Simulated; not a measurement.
Working through a ladder of methods at one geometry of Ge2H6O, SMILES [OH][GeH2][GeH3]

Computed with an electronic-structure code, Python API.

Run as a notebook:

```python
from pathlib import Path

import dft
import numpy as np
```

```python
geometry_ang = [
    ("O", (-1.648, 1.0587, -0.7735)),
    ("Ge", (0.0111, 1.022, -0.2717)),
    ("Ge", (0.4395, -1.1368, 0.6322)),
    ("H", (-1.7115, 0.3965, -1.4652)),
    ("H", (0.9368, 1.2645, -1.5113)),
    ("H", (0.2813, 2.1238, 0.804)),
    ("H", (1.9831, -1.2057, 1.0921)),
    ("H", (0.2383, -2.2033, -0.4364)),
    ("H", (-0.4421, -1.366, 1.9127)),
]
ge2h6o = dft.Crystal.molecule()
for symbol, xyz in geometry_ang:
    ge2h6o = ge2h6o.atom(symbol, xyz)

model = ge2h6o.calculation().basis(gaussian="def2-SVP")
```

```python
print("functional    E (Ha)        dipole (D)   HOMO (eV)  LUMO (eV)")
for name in ["hf", "pbe0", "r2scan0", "r2scan", "hse06"]:
    report = model.functional(name).forces().orbitals().run(threads=1, runs_dir="runs").report
    lines = Path(report["orbitals_path"]).read_text().splitlines()
    field_of = lambda key: [line.split("=")[1].strip() for line in lines if line.startswith(key)]
    orbitals = [(27.211386 * float(e), s, float(n)) for e, s, n in zip(field_of("Ene="), field_of("Spin="), field_of("Occup="))]
    homo = max(e for e, _, n in orbitals if n > 0.5)
    lumo = min(e for e, _, n in orbitals if n < 0.5)
    dipole = 4.803205 * np.linalg.norm(report["charge_distribution"]["dipole_moment_e_ang"])
    print(f"{name:10s} {report['free_energy_ev'] / 27.211386246:14.6f} {dipole:9.3f} {homo:11.3f} {lumo:10.3f}")
```

    functional    E (Ha)        dipole (D)   HOMO (eV)  LUMO (eV)
    hf           -4228.504936     1.382     -10.489      3.106
    pbe0         -4231.650028     1.206      -7.612     -0.024
    r2scan0      -4232.158427     1.245      -7.831      0.144
    r2scan       -4232.208251     1.179      -6.642     -0.553
    hse06        -4231.647335     1.204      -7.219     -0.403

Caveats:
- Total energies depend on the basis set; only differences at equal settings carry meaning.
- The geometry is a force-field or estimated start, not a minimum of this method, and the basis set is short of its limit. A lower total doesn't mark the better method: functionals have no common bound, and MP2 and coupled cluster aren't variational.
- Levels such as HOMO and LUMO are orbital energies: with these approximate functionals they aren't the ionisation energy and electron affinity, and their gap isn't the fundamental gap.
- hse06 follows the composition of plane-wave codes, whose totals differ by tens of mHa, up to about 0.1 Ha, from the form usual in Gaussian-basis programs (wpbeh).
- Run time: 25 s on 1 thread of Arm Neoverse V2, on a shared host, peak memory 0.35 GiB.
